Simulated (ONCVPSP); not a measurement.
**Md, ONCV: a sweep of the radius of the f waves**

One potential is built and tested. Then the radius of the f waves is changed, to learn what it costs or gains.

Program: ONCVPSP 4.0.1. Reference atom: revPBE, scalar-relativistic, spherical and spin-unpolarised. All values are calculated.

### 1 Starting point

The settings as typed:

```json
{
  "element": "mendelevium (Md, Z = 101)",
  "type": "optimised norm-conserving Vanderbilt (ONCV)",
  "frozen core": "[Xe] 4f14 5d10",
  "valence charge": "23",
  "reference configuration": "5f13 6s2 6p6 7s1 7p1",
  "partial waves": "6s+7s: rc 2.15 bohr, ncon 4, nbas 7, qcut 4.6 1/bohr, 2 projectors; 6p+7p: rc 2.25 bohr, ncon 5, nbas 9, qcut 6.9 1/bohr, 3 projectors, debl 3.5 Ha; d scattering state at 0.08 Ha: rc 2.40 bohr, ncon 4, nbas 7, qcut 4.6 1/bohr, 2 projectors, debl 0.4 Ha; 5f: rc 1.04 bohr, ncon 5, nbas 9, qcut 15.8 1/bohr, local",
  "local potential": "the f channel",
  "core correction": "Teter function, fcfact 1.75, rcfact 1"
}
```

The outer shells as boxes (Hund's rule for the drawing; the calculation is spin-unpolarised):

```
[Xe] core
4f [↑↓][↑↓][↑↓][↑↓][↑↓][↑↓][↑↓]
5d [↑↓][↑↓][↑↓][↑↓][↑↓]
5f [↑↓][↑↓][↑↓][↑↓][↑↓][↑↓][↑ ]
6s [↑↓]
6p [↑↓][↑↓][↑↓]
7s [↑ ]
7p [↑ ][  ][  ]
```

### 2 Generation of the first potential

Contents of Md.dat:

```
# ATOM AND REFERENCE CONFIGURATION
# atsym  z   nc   nv     iexc    psfile
  Md 101.00   13    5  -102130      upf
#
#   n    l    f
    1    0    2.00
    2    0    2.00
    2    1    6.00
    3    0    2.00
    3    1    6.00
    3    2   10.00
    4    0    2.00
    4    1    6.00
    4    2   10.00
    4    3   14.00
    5    0    2.00
    5    1    6.00
    5    2   10.00
    5    3   13.00
    6    0    2.00
    6    1    6.00
    7    0    1.00
    7    1    1.00
#
# PSEUDOPOTENTIAL AND OPTIMIZATION
# lmax
    3
#
#   l,   rc,      ep,       ncon, nbas, qcut
    0    2.15    0.00    4    7    4.60
    1    2.25    0.00    5    9    6.90
    2    2.40    0.08    4    7    4.60
    3    1.04    0.00    5    9   15.80
#
# LOCAL POTENTIAL
# lloc, lpopt,  rc(5),   dvloc0
    3    5    1.04    0.00
#
# VANDERBILT-KLEINMAN-BYLANDER PROJECTORs
# l, nproj, debl
    0    2    1.70
    1    3    3.50
    2    2    0.40
    3    0    0.30
#
# MODEL CORE CHARGE
# icmod, fcfact, rcfact
    3    1.75    1.00
#
# LOG DERIVATIVE ANALYSIS
# epsh1, epsh2, depsh
   -4.00    5.00    0.02
#
# OUTPUT GRID
# rlmax, drl
    6.00    0.01
#
# TEST CONFIGURATIONS
# ncnf
    4
# nvcnf
#   n    l    f
    5
    5    3   13.00
    6    0    2.00
    6    1    6.00
    7    0    2.00
    7    1    0.00
#
    5
    5    3   13.00
    6    0    2.00
    6    1    6.00
    7    0    1.00
    7    1    0.00
#
    5
    5    3   13.00
    6    0    2.00
    6    1    6.00
    7    0    0.00
    7    1    0.00
#
    6
    5    3   13.00
    6    0    2.00
    6    1    6.00
    7    0    1.50
    7    1    0.00
    6    2    0.50
#
```

The run is started by

```
oncvpsp.x < Md.dat > Md.out
```

What the program wrote to Md.out (without the consistency checks and plot data):

```text
ONCVPSP  (Optimized Norm-Conservinng Vanderbilt PSeudopotential)
scalar-relativistic version 4.0.1

#   n    l    f        energy (Ha)
    1    0    2.00    -5.3910461E+03
    2    0    2.00    -1.0460018E+03
    2    1    6.00    -8.3405944E+02
    3    0    2.00    -2.7165807E+02
    3    1    6.00    -2.1414199E+02
    3    2   10.00    -1.7189046E+02
    4    0    2.00    -7.2804909E+01
    4    1    6.00    -5.4127763E+01
    4    2   10.00    -3.8024141E+01
    4    3   14.00    -2.1843054E+01
    5    0    2.00    -1.6802650E+01
    5    1    6.00    -1.0808868E+01
    5    2   10.00    -5.2726405E+00
    5    3   13.00    -2.7115831E-01
    6    0    2.00    -2.3535834E+00
    6    1    6.00    -1.0021662E+00
    7    0    1.00    -1.9092674E-01
    7    1    1.00    -5.9542194E-02

Reference configufation results
  iterations    40
  all-electron total energy (Ha)   -3.56545782D+04

Begin loop to  construct optimized pseudo wave functions
and semi-local pseudopoentials for all angular momenta

Calculating optimized projector #   1

 for l=   0

    Fraction of norm inside rc  0.977456
    Optimizing pswf for qcut=   4.59 a_B^-1,  ecut=  10.54 Ha
    Residual kinetic energy error=  1.39D-04 Ha

    Energy error per electron        Cutoff
         Ha          eV             Ha
         0.01000     0.27211        3.59
         0.00100     0.02721        8.10
         0.00010     0.00272       12.49
         0.00001     0.00027       27.23

Calculating optimized projector #   2

 for l=   0

    Fraction of norm inside rc  0.086709
    Optimizing pswf for qcut=   4.59 a_B^-1,  ecut=  10.54 Ha
    Residual kinetic energy error=  2.60D-04 Ha

    Energy error per electron        Cutoff
         Ha          eV             Ha
         0.01000     0.27211        2.99
         0.00100     0.02721        8.44
         0.00010     0.00272       16.27
         0.00001     0.00027       33.86

   Wellstate for l =  1  n =  9
     eigenvalue =   3.4405
     asymptotic potential =   3.9405
     half-point radius =  3.9358

Calculating optimized projector #   1

 for l=   1

    Fraction of norm inside rc  0.887820
    Optimizing pswf for qcut=   6.89 a_B^-1,  ecut=  23.76 Ha
    Residual kinetic energy error=  1.08D-06 Ha

    Energy error per electron        Cutoff
         Ha          eV             Ha
         0.01000     0.27211       10.72
         0.00100     0.02721       15.64
         0.00010     0.00272       18.85
         0.00001     0.00027       21.51

Calculating optimized projector #   2

 for l=   1

    Fraction of norm inside rc  0.021697
    Optimizing pswf for qcut=   6.89 a_B^-1,  ecut=  23.76 Ha
    Residual kinetic energy error=  1.14D-07 Ha

    Energy error per electron        Cutoff
         Ha          eV             Ha
         0.01000     0.27211        3.11
         0.00100     0.02721        9.88
         0.00010     0.00272       15.51
         0.00001     0.00027       18.94

Calculating optimized projector #   3

 for l=   1

    Fraction of norm inside rc  0.144227
    Optimizing pswf for qcut=   6.89 a_B^-1,  ecut=  23.76 Ha
    Residual kinetic energy error=  3.01D-05 Ha

    Energy error per electron        Cutoff
         Ha          eV             Ha
         0.01000     0.27211       13.83
         0.00100     0.02721       18.98
         0.00010     0.00272       22.33
         0.00001     0.00027       30.39

WARNING wellstate: moderately localized bound state found for n= 6 l=  2
WARNING scattering state with energy  0.05000000
WARNING will be used for the first projector

   Wellstate for l =  2  n =  7
     eigenvalue =   0.0500
     asymptotic potential =   0.5500
     half-point radius = 22.1630

   Wellstate for l =  2  n =  7
     eigenvalue =   0.4500
     asymptotic potential =   0.9500
     half-point radius =  5.7566

Calculating optimized projector #   1

 for l=   2

    Fraction of norm inside rc  0.079007
    Optimizing pswf for qcut=   4.59 a_B^-1,  ecut=  10.55 Ha
    Residual kinetic energy error=  4.18D-07 Ha

    Energy error per electron        Cutoff
         Ha          eV             Ha
         0.01000     0.27211        3.30
         0.00100     0.02721        5.43
         0.00010     0.00272        7.22
         0.00001     0.00027        8.69

Calculating optimized projector #   2

 for l=   2

    Fraction of norm inside rc  0.217674
    Optimizing pswf for qcut=   4.59 a_B^-1,  ecut=  10.55 Ha
    Residual kinetic energy error=  3.60D-06 Ha

    Energy error per electron        Cutoff
         Ha          eV             Ha
         0.01000     0.27211        4.94
         0.00100     0.02721        6.77
         0.00010     0.00272        8.34
         0.00001     0.00027        9.68

Calculating optimized projector #   1

 for l=   3

    Fraction of norm inside rc  0.558774
    Optimizing pswf for qcut=  15.80 a_B^-1,  ecut= 124.77 Ha
    Residual kinetic energy error=  4.54D-06 Ha

    Energy error per electron        Cutoff
         Ha          eV             Ha
         0.01000     0.27211       78.81
         0.00100     0.02721       96.11
         0.00010     0.00272      109.52
         0.00001     0.00027      120.42

Construct Vanderbilt / Kleinmman-Bylander projectors

B matrix Hermiticity error, ll=   0
   1   2    2.6501E-04

  Orthonormal projector coefficients  2.3964E+01  1.7538E+00

B matrix Hermiticity error, ll=   1
   1   2    5.0633E-05
   1   3    5.0388E-04
   2   3   -9.7933E-05

  Orthonormal projector coefficients  2.1522E+01  2.8780E+00  3.1109E-01

B matrix Hermiticity error, ll=   2
   1   2   -1.1697E-05

  Orthonormal projector coefficients  8.6045E+00  4.0828E-01

Model core correction analysis
  based on d2Exc/dn_idn_j

d2excae - all-electron derivatives

   -1.543729D-02   -1.434450D-02   -1.030423D-02   -1.817112D-03
   -4.137968D-04
   -1.434437D-02   -2.164327D-02   -1.667370D-02   -1.191512D-03
   -4.851595D-04
   -1.030406D-02   -1.667363D-02   -2.001139D-02   -3.882230D-03
   -5.282756D-04
   -1.816787D-03   -1.190986D-03   -3.880555D-03   -3.016307D-02
   -1.740242D-02
   -4.134910D-04   -4.851179D-04   -5.275476D-04   -1.737316D-02
   -2.870130D-02

d2excps - pseudofunction derivatives with no core correction

   -2.571994D-02   -2.218136D-02   -1.310544D-02   -2.311538D-03
   -5.423462D-04
   -2.218088D-02   -2.553324D-02   -1.560449D-02   -1.712835D-03
   -4.569987D-04
   -1.310532D-02   -1.560428D-02   -2.014707D-02   -3.878136D-03
   -5.394933D-04
   -2.311224D-03   -1.711532D-03   -3.876455D-03   -3.022085D-02
   -1.740317D-02
   -5.420433D-04   -4.569513D-04   -5.387660D-04   -1.737391D-02
   -2.870205D-02

rms 2nd derivative error    3.241982E-03

rmatch, rhocmatch    0.8761   23.2468

Teter function model core charge with specified parameters

d2excps - pseudofunction derivatives with core correction

   -2.394967D-02   -2.075565D-02   -1.295178D-02   -2.194716D-03
   -5.343330D-04
   -2.075569D-02   -2.096356D-02   -1.549104D-02   -1.319798D-03
   -4.509055D-04
   -1.295165D-02   -1.549088D-02   -2.017870D-02   -3.865645D-03
   -5.405076D-04
   -2.194398D-03   -1.319269D-03   -3.863964D-03   -3.018726D-02
   -1.740254D-02
   -5.340297D-04   -4.508606D-04   -5.397804D-04   -1.737328D-02
   -2.870207D-02

rms 2nd derivative error    2.625463E-03

Pseudoatom total energy -183.255035

Diagnostic tests using Vanderbilt-Kleinman-Bylander pseudopotentials
  1 or more projectors used as specified by nproj input data

   l    rcore       rmatch      e in        delta e   norm test  slope test

   0   2.1620452   2.2276896  -2.3535834   0.0000018   1.0002186   1.0002040
   0   2.1620452   2.2276896  -0.1909267   0.0000013   1.0000265   1.0000212

   1   2.2545021   2.3229536  -1.0021662   0.0000004   1.0001273   1.0001319
   1   2.2545021   2.3229536  -0.0595422   0.0000008   1.0000313   1.0000250
   1   2.2545021   2.3229536   3.4404578   0.0000400   1.0003467   1.0003467

   2   2.4078444   2.4809518   0.0500000   0.0000030   1.0000983   1.0000983
   2   2.4078444   2.4809518   0.4500000   0.0000028   1.0001228   1.0001228

   3   1.0421042   1.0737447  -0.2711583   0.0000618   1.0000163   0.9999485

 Testing for bound ghosts
   n   l    E NL Schr. Eq   E Basis Diag.   E Cutoff

       0                      -13.483353     40.94  WARNING - GHOST(-)
   1   0       -2.353582       -2.353341     40.94
   2   0       -0.190925       -0.169079     40.94

       1                       -3.622944     98.64  WARNING - GHOST(-)
   2   1       -1.002166       -1.002158     98.64
   3   1       -0.059541        0.020621     98.64

       2                       -0.759953     44.45  WARNING - GHOST(-)
   3   2       -0.057990       -0.045021     44.45

 Testing for highly-localized positive-energy ghosts
       l    <radius>/rc     E Basis Diag.   E Cutoff

Test configuration 0

   n   l     f        eae           eps        diff
   1   0  2.0000-5391.04613671
   2   0  2.0000-1046.00177167
   2   1  6.0000 -834.05943681
   3   0  2.0000 -271.65806920
   3   1  6.0000 -214.14198807
   3   2 10.0000 -171.89046426
   4   0  2.0000  -72.80490882
   4   1  6.0000  -54.12776304
   4   2 10.0000  -38.02414052
   4   3 14.0000  -21.84305409
   5   0  2.0000  -16.80264953
   5   1  6.0000  -10.80886766
   5   2 10.0000   -5.27264049
   5   3 13.0000   -0.27115831   -0.27109647    6.18D-05
   6   0  2.0000   -2.35358338   -2.35358157    1.81D-06
   6   1  6.0000   -1.00216618   -1.00216575    4.28D-07
   7   0  1.0000   -0.19092674   -0.19092543    1.30D-06
   7   1  1.0000   -0.05954219   -0.05954138    8.12D-07

    Total energies and differences
      AE_ref= -3.56545782D+04  AE_tst= -3.56545782D+04  dif=  0.00D+00
      PS_ref= -1.83255035D+02  PS_tst= -1.83255035D+02  dif= -2.56D-13
      PSP excitation error=  2.56D-13

Test configuration 1

   n   l     f        eae           eps        diff
   1   0  2.0000-5390.97214720
   2   0  2.0000-1045.92837826
   2   1  6.0000 -833.98605865
   3   0  2.0000 -271.58515117
   3   1  6.0000 -214.06907634
   3   2 10.0000 -171.81754041
   4   0  2.0000  -72.73186524
   4   1  6.0000  -54.05470563
   4   2 10.0000  -37.95108801
   4   3 14.0000  -21.77005786
   5   0  2.0000  -16.72947024
   5   1  6.0000  -10.73554180
   5   2 10.0000   -5.19906219
   5   3 13.0000   -0.19702401   -0.19669452    3.29D-04
   6   0  2.0000   -2.27794650   -2.27810746   -1.61D-04
   6   1  6.0000   -0.92718861   -0.92751838   -3.30D-04
   7   0  2.0000   -0.14735633   -0.14736283   -6.50D-06

    Total energies and differences
      AE_ref= -3.56545782D+04  AE_tst= -3.56547033D+04  dif= -1.25D-01
      PS_ref= -1.83255035D+02  PS_tst= -1.83380204D+02  dif= -1.25D-01
      PSP excitation error=  1.08D-04

Test configuration 2

   n   l     f        eae           eps        diff
   1   0  2.0000-5391.22584007
   2   0  2.0000-1046.18119519
   2   1  6.0000 -834.23887702
   3   0  2.0000 -271.83721845
   3   1  6.0000 -214.32113554
   3   2 10.0000 -172.06961588
   4   0  2.0000  -72.98403460
   4   1  6.0000  -54.30689096
   4   2 10.0000  -38.20326448
   4   3 14.0000  -22.02215642
   5   0  2.0000  -16.98173377
   5   1  6.0000  -10.98799686
   5   2 10.0000   -5.45184048
   5   3 13.0000   -0.45037554   -0.45025484    1.21D-04
   6   0  2.0000   -2.53289800   -2.53278924    1.09D-04
   6   1  6.0000   -1.18149539   -1.18159640   -1.01D-04
   7   0  1.0000   -0.35019471   -0.35018178    1.29D-05

    Total energies and differences
      AE_ref= -3.56545782D+04  AE_tst= -3.56544572D+04  dif=  1.21D-01
      PS_ref= -1.83255035D+02  PS_tst= -1.83133915D+02  dif=  1.21D-01
      PSP excitation error= -8.17D-05

Test configuration 3

   n   l     f        eae           eps        diff
   1   0  2.0000-5391.52092044
   2   0  2.0000-1046.47482474
   2   1  6.0000 -834.53250299
   3   0  2.0000 -272.12964163
   3   1  6.0000 -214.61354437
   3   2 10.0000 -172.36205059
   4   0  2.0000  -73.27661391
   4   1  6.0000  -54.59949127
   4   2 10.0000  -38.49584829
   4   3 14.0000  -22.31461676
   5   0  2.0000  -17.27442182
   5   1  6.0000  -11.28095937
   5   2 10.0000   -5.74524732
   5   3 13.0000   -0.74403787   -0.74434218   -3.04D-04
   6   0  2.0000   -2.82884075   -2.82846653    3.74D-04
   6   1  6.0000   -1.47467879   -1.47436813    3.11D-04

    Total energies and differences
      AE_ref= -3.56545782D+04  AE_tst= -3.56539927D+04  dif=  5.86D-01
      PS_ref= -1.83255035D+02  PS_tst= -1.82669093D+02  dif=  5.86D-01
      PSP excitation error= -3.84D-04

Test configuration 4

   n   l     f        eae           eps        diff
   1   0  2.0000-5390.98116671
   2   0  2.0000-1045.93677714
   2   1  6.0000 -833.99444995
   3   0  2.0000 -271.59356297
   3   1  6.0000 -214.07748976
   3   2 10.0000 -171.82591450
   4   0  2.0000  -72.74027833
   4   1  6.0000  -54.06310464
   4   2 10.0000  -37.95946988
   4   3 14.0000  -21.77845019
   5   0  2.0000  -16.73774444
   5   1  6.0000  -10.74374699
   5   2 10.0000   -5.20707876
   5   3 13.0000   -0.20478555   -0.20472884    5.67D-05
   6   0  2.0000   -2.28530156   -2.28593783   -6.36D-04
   6   1  6.0000   -0.93518258   -0.93522736   -4.48D-05
   7   0  1.5000   -0.15418098   -0.15421312   -3.21D-05
   6   2  0.5000   -0.01905472   -0.01903796    1.68D-05

    Total energies and differences
      AE_ref= -3.56545782D+04  AE_tst= -3.56546358D+04  dif= -5.76D-02
      PS_ref= -1.83255035D+02  PS_tst= -1.83312658D+02  dif= -5.76D-02
      PSP excitation error=  1.85D-05
```

Wall time 6.2 s (1 thread, shared host).

The projector energies used in the d channel were 0.050, 0.450 Ha; the program set a typed value aside.

Partial waves on a coarse radial grid (AE all-electron, PS pseudo):

| r (bohr) | 6s AE | 6s PS |
| --- | --- | --- |
| 0.120 | -0.1790 | 0.1648 |
| 0.240 | 0.3776 | 0.3251 |
| 0.360 | -0.3502 | 0.4761 |
| 0.480 | -0.5945 | 0.6122 |
| 0.600 | -0.2201 | 0.7283 |
| 0.720 | 0.3200 | 0.8198 |
| 0.840 | 0.7495 | 0.8836 |
| 0.960 | 0.9986 | 0.9185 |
| 1.080 | 1.0909 | 0.9245 |
| 1.200 | 1.0752 | 0.9035 |
| 1.320 | 0.9958 | 0.8582 |
| 1.440 | 0.8851 | 0.7928 |
| 1.560 | 0.7645 | 0.7123 |
| 1.680 | 0.6466 | 0.6226 |
| 1.800 | 0.5384 | 0.5301 |
| 1.920 | 0.4429 | 0.4411 |
| 2.040 | 0.3609 | 0.3607 |
| 2.160 | 0.2919 | 0.2918 |
| 2.280 | 0.2346 | 0.2345 |
| 2.400 | 0.1876 | 0.1876 |
| 2.520 | 0.1494 | 0.1494 |
| 2.640 | 0.1186 | 0.1186 |
| 2.760 | 0.0939 | 0.0938 |
| 2.880 | 0.0741 | 0.0741 |
| 3.000 | 0.0584 | 0.0584 |
| 3.120 | 0.0459 | 0.0459 |

Densities times 4π (e/bohr³); a dash where the program caps the true core:

| r (bohr) | pseudo valence | true core | model core |
| --- | --- | --- | --- |
| 0.120 | 4.023 | – | 38.33 |
| 0.360 | 14.98 | – | 23.64 |
| 0.600 | 34.48 | 118.5 | 8.547 |
| 0.840 | 24.79 | 29.79 | 1.577 |
| 1.080 | 13.82 | 5.319 | 0.09668 |
| 1.320 | 7.581 | 0.8752 | 1.605e-05 |
| 1.560 | 4.044 | 0.1438 | 0.0004875 |
| 1.800 | 2.052 | 0.02399 | 1.052e-05 |
| 2.040 | 1.02 | 0.004082 | 1.767e-05 |
| 2.280 | 0.5186 | 0.0007064 | 2.44e-06 |
| 2.520 | 0.2783 | 0.0001242 | 1.117e-06 |
| 2.760 | 0.1612 | 2.209e-05 | 0 |
| 3.000 | 0.1019 | 4.022e-06 | 0 |

### 3 The configuration tests of the same run

Excitation and ionisation energies from 5f13 6s2 6p6 7s1 7p1, with the error of the potential.

| valence configuration | charge | ΔE all-electron (eV) | error AE − PS (meV) |
| --- | --- | --- | --- |
| 5f13 6s2 6p6 7s2 7p0 | 0 | -3.403 | +2.9 |
| 5f13 6s2 6p6 7s1 7p0 | +1 | 3.294 | -2.2 |
| 5f13 6s2 6p6 7s0 7p0 | +2 | 15.934 | -10 |
| 5f13 6s2 6p6 6d0.5 7s1.5 7p0 | 0 | -1.567 | +0.5 |

### 4 Scattering by logarithmic derivatives

Taken from the files of the generation run. The phase is arctan(r·R′/R) of the radial function R, unwrapped, with energies in Ha. A pole is an energy at which the radial function vanishes at the test radius. The pseudo phase is shifted by a multiple of π to meet the all-electron one at the reference energy. Levels narrower than the energy grid can be missing from the poles. Where the grid stepped over a known ghost or core level, its pole and its step of π were put in at the level's energy. The last column is the largest difference on the grid between −0.5 and +0.5 Ha.

| channel | radius (bohr) | reference (Ha) | poles AE | poles PS | window around the reference with phases within 0.05 rad (Ha) | largest difference near zero (rad) |
| --- | --- | --- | --- | --- | --- | --- |
| s | 2.19 | -0.19 | -2.21, 3.44 | -2.21, 3.08 | below 3.5 | 0.002 |
| p | 2.28 | -0.06 | -0.61, 4.61 | -3.62, -0.61, 4.61 | above -3.6 | 0.000 |
| d | 2.44 | 0.05 | 0.92 | -0.76, 0.92 | above -0.7 | 0.000 |
| f | 1.05 | -0.27 | 3.45 | 3.47 | the whole range | 0.000 |

Phases (rad) along the scan:

| E (Ha) | s AE | s PS | f AE | f PS |
| --- | --- | --- | --- | --- |
| -3.98 | 1.323 | 1.323 | 0.866 | 0.866 |
| -3.50 | 1.277 | 1.277 | 0.745 | 0.745 |
| -3.02 | 1.166 | 1.165 | 0.573 | 0.573 |
| -2.54 | -0.243 | -0.244 | 0.327 | 0.327 |
| -2.06 | -1.660 | -1.660 | -0.003 | -0.003 |
| -1.58 | -1.802 | -1.802 | -0.373 | -0.374 |
| -1.10 | -1.914 | -1.914 | -0.699 | -0.700 |
| -0.62 | -2.082 | -2.083 | -0.941 | -0.941 |
| -0.14 | -2.462 | -2.462 | -1.111 | -1.110 |
| 0.34 | -3.390 | -3.392 | -1.231 | -1.230 |
| 0.82 | -4.129 | -4.133 | -1.319 | -1.319 |
| 1.30 | -4.404 | -4.410 | -1.387 | -1.386 |
| 1.78 | -4.531 | -4.539 | -1.441 | -1.440 |
| 2.26 | -4.606 | -4.616 | -1.485 | -1.484 |
| 2.74 | -4.657 | -4.674 | -1.523 | -1.522 |
| 3.22 | -4.696 | -4.730 | -1.556 | -1.555 |
| 3.70 | -4.731 | -4.812 | -1.586 | -1.585 |
| 4.18 | -4.765 | -5.299 | -1.614 | -1.612 |
| 4.66 | -4.802 | -7.678 | -1.640 | -1.638 |

### 5 Plane-wave cutoff and ghosts

Read off the output, the cutoffs (Ha) at which the residual kinetic energy of the hardest occupied pseudo-wave falls to 1 and 0.1 mHa per electron: 96 Ha and 110 Ha.

The program's own ghost test: GHOST(-) flagged for s at -366.9 eV, p at -98.6 eV, d at -20.7 eV; no localised positive-energy state flagged.

Cutoff (Ha) at which the first wave of each channel reaches a given error (Ha per electron):

| error | s | p | d | f |
| --- | --- | --- | --- | --- |
| 1.0e-02 | 3.6 | 10.7 | 3.3 | 78.8 |
| 3.2e-03 | 4.7 | 13.5 | 4.5 | 88.1 |
| 1.0e-03 | 8.1 | 15.6 | 5.4 | 96.1 |
| 3.2e-04 | 9.5 | 17.4 | 6.4 | 103.4 |
| 1.0e-04 | 12.5 | 18.9 | 7.2 | 109.5 |
| 3.2e-05 | 23.9 | 20.1 | 8.1 | 115.5 |
| 1.0e-05 | 27.2 | 21.5 | 8.7 | 120.4 |

[end of part 1 of 3]
